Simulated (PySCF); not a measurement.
# C₆H₁₀O₂: a tour of settings, part 3 of 3

PySCF 2.14.0. Atoms count from 0. The steps go on from the part before.

## 6. Spin-spin couplings: PBE0/ANO-RCC-VDZP

The job: settings as JSON, then the geometry in Å.

```
{"job": {"kind": "j", "xc": "PBE0", "basis": "ANO-RCC-VDZP", "scf": {"max_cycle": 96}}, "charge": 0, "multiplicity": 1}
C     -2.414226    -0.429210    -0.507727
C     -1.466333     0.035577     0.105918
C     -0.743342     0.656718    -0.607439
C      0.322014     0.693162    -0.563650
C      0.992622     0.106795     0.202920
O      0.699903    -0.432058     0.950157
O      2.034326     0.245171    -0.038912
C      2.776518    -0.279770     0.638920
H     -2.939208    -0.862418     0.033345
H     -2.874472     0.202161    -0.891914
H     -2.138049    -0.980954    -1.121078
H     -1.019800    -0.594549     0.509649
H     -1.764901     0.579782     0.723918
H     -1.143854     1.121911    -1.220509
H      0.772444     1.169942    -1.126326
H      2.599324    -1.134306     0.680925
H      2.737934     0.052622     1.446177
H      3.562090    -0.145522     0.290970
```

Level: PBE0/ANO-RCC-VDZP indirect spin-spin coupling, non-relativistic, gas phase.

What it wrote:

```text
final grid: 143384 points
cycle   1  E = -383.0877930388  dE =  7.475e+00  |g| = 1.161e+00  |ddm| = 6.563e+00
cycle   2  E = -383.0868434524  dE =  9.496e-04  |g| = 1.193e+00  |ddm| = 3.214e+00
cycle   3  E = -383.3776503751  dE = -2.908e-01  |g| = 1.546e-01  |ddm| = 1.876e+00
cycle   4  E = -383.3816963895  dE = -4.046e-03  |g| = 5.111e-02  |ddm| = 1.814e-01
cycle   5  E = -383.3821234919  dE = -4.271e-04  |g| = 1.478e-02  |ddm| = 5.442e-02
cycle   6  E = -383.3821610483  dE = -3.756e-05  |g| = 2.441e-03  |ddm| = 1.420e-02
cycle   7  E = -383.3821620439  dE = -9.956e-07  |g| = 5.932e-04  |ddm| = 2.801e-03
cycle   8  E = -383.3821621034  dE = -5.944e-08  |g| = 1.988e-04  |ddm| = 7.524e-04
cycle   9  E = -383.3821621116  dE = -8.239e-09  |g| = 4.509e-05  |ddm| = 2.502e-04
cycle  10  E = -383.3821621120  dE = -4.111e-10  |g| = 1.359e-05  |ddm| = 5.821e-05
converged SCF energy = -383.3821621120

Indirect spin-spin couplings (Hz)
  i      j    bonds     total        FC       PSO       DSO        SD
  0 C    1 C    1    218.176   218.236    -0.493     0.434         -
  0 C    2 C    2    -11.110   -10.786    -0.364     0.041         -
  0 C    3 C    3      7.436     7.337     0.217    -0.117         -
  0 C    4 C    4     -0.393    -0.359     0.017    -0.051         -
  0 C    5 O    5      0.276     0.274    -0.021     0.024         -
  0 C    6 O    5     -0.722    -0.754    -0.023     0.055         -
  0 C    7 C    6      0.185     0.207     0.067    -0.089         -
  0 C    8 H    1    -67.829   -70.863     1.101     1.933         -
  0 C    9 H    1    -54.548   -57.526     0.973     2.005         -
  0 C   10 H    1    -45.602   -48.553     0.938     2.013         -
  0 C   11 H    2      0.955     0.903     0.344    -0.293         -
  0 C   12 H    2     -7.565    -7.627     0.416    -0.354         -
  0 C   13 H    3     17.222    17.145    -0.093     0.170         -
  0 C   14 H    4     -1.314    -1.222     0.484    -0.577         -
  0 C   16 H    7      0.475     0.549     0.250    -0.324         -
  1 C    2 C    1    214.273   216.793    -3.076     0.556         -
  1 C    3 C    2    -14.086   -13.321    -0.747    -0.018         -
  1 C    4 C    3     -7.946    -7.926    -0.122     0.102         -
  1 C    5 O    4     -1.605    -1.466    -0.070    -0.070         -
  1 C    6 O    4     -0.159    -0.273     0.050     0.063         -
  1 C    8 H    2     -5.553    -5.598     0.329    -0.284         -
  1 C    9 H    2     -6.028    -6.265     0.542    -0.305         -
  1 C   10 H    2     -4.541    -4.870     0.581    -0.253         -
  1 C   11 H    1    -42.403   -45.294    -0.010     2.901         -
  1 C   12 H    1    -66.392   -70.511     1.358     2.761         -
  1 C   13 H    2      6.153     6.738    -0.234    -0.351         -
  1 C   14 H    3     12.290    12.948     0.279    -0.936         -
  1 C   16 H    6     -0.256    -0.177     0.209    -0.287         -
  2 C    3 C    1    729.214   739.679   -11.050     0.585         -
  2 C    4 C    2    -19.742   -19.944     0.110     0.092         -
  2 C    5 O    3      3.648     3.569     0.065     0.014         -
  2 C    6 O    3     -1.219    -0.833    -0.468     0.082         -
  2 C    7 C    4     -1.101    -1.103     0.168    -0.166         -
  2 C    8 H    3     18.540    18.874     0.526    -0.861         -
  2 C    9 H    3      8.406     8.701    -0.470     0.175         -
  2 C   10 H    3      6.667     6.618    -0.155     0.203         -
  2 C   11 H    2     -5.651    -4.842    -0.821     0.012         -
  2 C   12 H    2     -6.375    -6.338    -0.057     0.019         -
  2 C   13 H    1    -50.149   -50.552    -2.311     2.714         -
  2 C   14 H    2      4.916     7.809    -2.209    -0.684         -
  2 C   17 H    5     -0.265    -0.101     0.428    -0.593         -
  3 C    4 C    1    365.148   367.008    -2.727     0.868         -
  3 C    5 O    2      4.581     4.700    -0.182     0.063         -
  3 C    6 O    2    -17.969   -18.248     0.336    -0.058         -
  3 C    7 C    3      4.483     4.506     0.186    -0.208         -
  3 C    8 H    4      0.993     1.136     0.511    -0.654         -
  3 C    9 H    4      0.881     1.033     0.330    -0.482         -
  3 C   11 H    3     14.469    14.830    -0.597     0.236         -
  3 C   12 H    3      1.014     1.312     0.124    -0.422         -
  3 C   13 H    2      4.443     7.312    -2.313    -0.557         -
  3 C   14 H    1    -51.226   -53.062    -1.173     3.009         -
  3 C   15 H    4     -0.718    -0.483     0.395    -0.629         -
  3 C   16 H    4     -0.876    -0.638     0.378    -0.615         -
  4 C    5 O    1   -217.408  -230.159    13.094    -0.342         -
  4 C    6 O    1   -164.169  -171.011     7.275    -0.432         -
  4 C    7 C    2    -14.205   -13.682    -0.470    -0.053         -
  4 C    8 H    5     -0.185    -0.099     0.229    -0.315         -
  4 C    9 H    5     -0.233    -0.144     0.266    -0.354         -
  4 C   11 H    4     -1.092    -0.833    -1.008     0.750         -
  4 C   12 H    4     -1.652    -1.536    -0.075    -0.040         -
  4 C   13 H    3     15.720    15.973     0.417    -0.670         -
  4 C   14 H    2      0.246     0.800    -0.857     0.303         -
  4 C   15 H    3      4.284     4.711    -0.490     0.063         -
  4 C   16 H    3      2.261     2.640    -0.320    -0.060         -
  4 C   17 H    3     12.916    13.477     0.625    -1.186         -
  5 O    7 C    3     -6.287    -6.586     0.308    -0.009         -
  5 O    8 H    6     -0.523    -0.472    -0.121     0.070         -
  5 O    9 H    6     -0.893    -0.933    -0.198     0.238         -
  5 O   10 H    6     -0.168    -0.122    -0.088     0.042         -
  5 O   11 H    5     -2.601    -3.071     1.335    -0.865         -
  5 O   12 H    5      0.219     0.220     0.073    -0.073         -
  5 O   14 H    3     -4.233    -5.001     0.032     0.736         -
  5 O   15 H    4     -2.626    -2.829     0.497    -0.294         -
  5 O   16 H    4     -2.184    -2.353     0.345    -0.176         -
  5 O   17 H    4     -2.754    -2.999    -0.313     0.558         -
  6 O    7 C    1    -56.686   -56.998     0.583    -0.272         -
  6 O   11 H    5      0.194     0.059    -0.109     0.243         -
  6 O   12 H    5     -0.695    -0.764    -0.209     0.278         -
  6 O   14 H    3    -15.947   -15.826     0.279    -0.400         -
  6 O   15 H    2      2.484     3.760    -1.464     0.189         -
  6 O   16 H    2      3.124     4.346    -1.403     0.181         -
  6 O   17 H    2     -6.066    -5.416    -0.710     0.060         -
  7 C   12 H    6     -0.361    -0.256     0.312    -0.417         -
  7 C   14 H    4      2.596     2.836     0.511    -0.752         -
  7 C   15 H    1    -41.182   -43.170    -0.528     2.516         -
  7 C   16 H    1    -42.986   -45.059    -0.417     2.490         -
  7 C   17 H    1    -62.277   -64.572    -0.040     2.336         -
  8 H    9 H    2    -18.601   -18.119     4.567    -5.049         -
  8 H   10 H    2    -18.729   -18.283     4.549    -4.996         -
  8 H   11 H    3      4.494     4.464     0.508    -0.478         -
  8 H   12 H    3      8.853     8.943     0.734    -0.824         -
  8 H   13 H    4      0.215     0.997     2.625    -3.407         -
  8 H   14 H    5     -0.647     0.002     2.120    -2.769         -
  8 H   16 H    8     -0.211     0.022     0.846    -1.078         -
  8 H   17 H    8     -0.318    -0.002     1.069    -1.385         -
  9 H   10 H    2    -18.450   -18.094     4.490    -4.846         -
  9 H   11 H    3     14.193    15.655     4.310    -5.772         -
  9 H   12 H    3      3.589     3.629     0.856    -0.896         -
  9 H   13 H    4      0.681    -0.234    -2.307     3.221         -
  9 H   14 H    5     -0.618    -0.229     1.284    -1.673         -
  9 H   15 H    8     -0.163     0.128     0.983    -1.274         -
  9 H   16 H    8     -0.280     0.028     1.063    -1.370         -
  9 H   17 H    8     -0.324     0.002     1.102    -1.428         -
 10 H   11 H    3      8.100     8.097     0.560    -0.557         -
 10 H   12 H    3     17.339    18.907     4.479    -6.047         -
 10 H   13 H    4      1.373     1.276     0.036     0.061         -
 10 H   16 H    8     -0.317    -0.051     0.929    -1.195         -
 10 H   17 H    8     -0.254     0.003     0.826    -1.084         -
 11 H   12 H    2    -23.039   -23.093     2.902    -2.848         -
 11 H   13 H    3      8.632    10.550     3.727    -5.645         -
 11 H   14 H    4     -2.056    -0.826     2.393    -3.624         -
 11 H   15 H    7      0.438     0.447     0.032    -0.041         -
 11 H   17 H    7     -0.454     0.014     1.386    -1.854         -
 12 H   13 H    3      2.805     3.266     1.652    -2.114         -
 12 H   14 H    4     -5.270    -4.325     2.300    -3.246         -
 12 H   15 H    7      1.142     1.472     1.121    -1.451         -
 12 H   16 H    7      1.652     1.860     0.620    -0.828         -
 12 H   17 H    7     -0.445    -0.002     1.400    -1.843         -
 13 H   14 H    3     17.936    18.412    -0.384    -0.091         -
 13 H   15 H    6     -0.954    -0.390     1.633    -2.197         -
 13 H   16 H    6     -1.054    -0.500     1.617    -2.170         -
 13 H   17 H    6     -0.464     0.028     1.528    -2.019         -
 14 H   15 H    5     -0.637     0.040     2.169    -2.846         -
 14 H   16 H    5     -0.453     0.137     1.931    -2.521         -
 14 H   17 H    5     -0.363    -0.092     1.361    -1.632         -
 15 H   16 H    2    -22.160   -21.710     3.512    -3.962         -
 15 H   17 H    2    -16.211   -15.308     3.945    -4.848         -
 16 H   17 H    2    -16.767   -15.873     3.995    -4.889         -
```

It took 41 s on 1 thread of Intel Xeon Platinum 8488C, shared host; peak memory 0.85 GiB.

A normal end doesn't make this result sound: all coordinates were scaled by 0.8. Its HOMO lies at -6.64 eV, against -7.59 eV in step 5 (PBE0/6-311G**), a different level, so the two don't compare directly.

## 7. Side by side: NMR shifts

Shifts (ppm) of some atoms, chosen among heavy atoms and hydrogens apart, means over like atoms, with basis size and wall time:

| run | C4 | C2 | C3 | H13 | H15 | O5 | O6 | functions | time |
| --- | --- | --- | --- | --- | --- | --- | --- | --- | --- |
| OPBE/6-31G* | 151.0 | 144.5 | 111.4 | 6.59 | 3.72 | 354.4 | 172.9 | 132 | 36 s |
| B97-D/pcSseg-1 | 167.2 | 158.7 | 120.2 | 6.48 | 3.92 | 406.1 | 209.4 | 186 | 36 s |

## 8. What came out

This closing draws on all 3 parts.

```
                                                                  quantity                                            value
                                      ¹³C shifts against TMS (OPBE/6-31G*)        151.0, 144.5, 111.4, 51.0, 25.8, 16.0 ppm
      ¹H shifts against TMS (OPBE/6-31G*, means over atoms taken as alike)                 6.59, 5.79, 3.72, 3.27, 1.04 ppm
                                      ¹⁷O shifts against H2O (OPBE/6-31G*)                                 354.4, 172.9 ppm
potential on the surface of density 0.002 e/bohr³, 1st and 99th percentile                               -1.51 V and 0.89 V
                                           lowest singlet (BLYP/def2-SVPD)                      4.19 eV (296 nm), f = 0.001
                                  brightest single state of those computed                      state 2, 5.57 eV, f = 0.377
                                                            lowest triplet                                          3.77 eV
                             largest coupling of the table (PBE0/6-311G**)                         ¹J(C,H) C3–H14, 144.0 Hz
                                                  range of the shift of O5                               354.4 to 406.1 ppm
                                             property runs in this session  5, of which 0 failed and 1 gave unsound results
```

What this shows: Single values in the summary come from the first sound run of each kind (OPBE/6-31G*; BLYP/def2-SVPD; PBE0/6-311G**), which need not be the best level. At OPBE/6-31G*: The widest tensor belongs to O5: span 599 ppm, with a paramagnetic part of -436 ppm. At OPBE/6-31G*, counted by nearest atom on the grid, the HOMO lies on O5 66 %; O6 11 %, the LUMO on C2 30 %; C4 19 %. The first singlet state (HOMO→LUMO 0.97) lies at 4.19 eV and is weak; of the 12 states computed, the strongest absorption comes from state 2 at 5.57 eV. The lowest triplet lies 0.42 eV below the lowest singlet (triplets in Tamm-Dancoff, singlets in full TDDFT). In the run at PBE0/6-311G**, the largest coupling of the table is C3–H14, 144.0 Hz, of which the Fermi-contact term gives 142.6 Hz. Couplings across rotatable bonds belong to this one conformer; where others are populated, the observed values are averages. In ppm, O5 moves most: its shift spreads over 51.6 ppm, from 354.4 (OPBE/6-31G*) to 406.1 (B97-D/pcSseg-1). Couplings from bases without tight functions are rough.
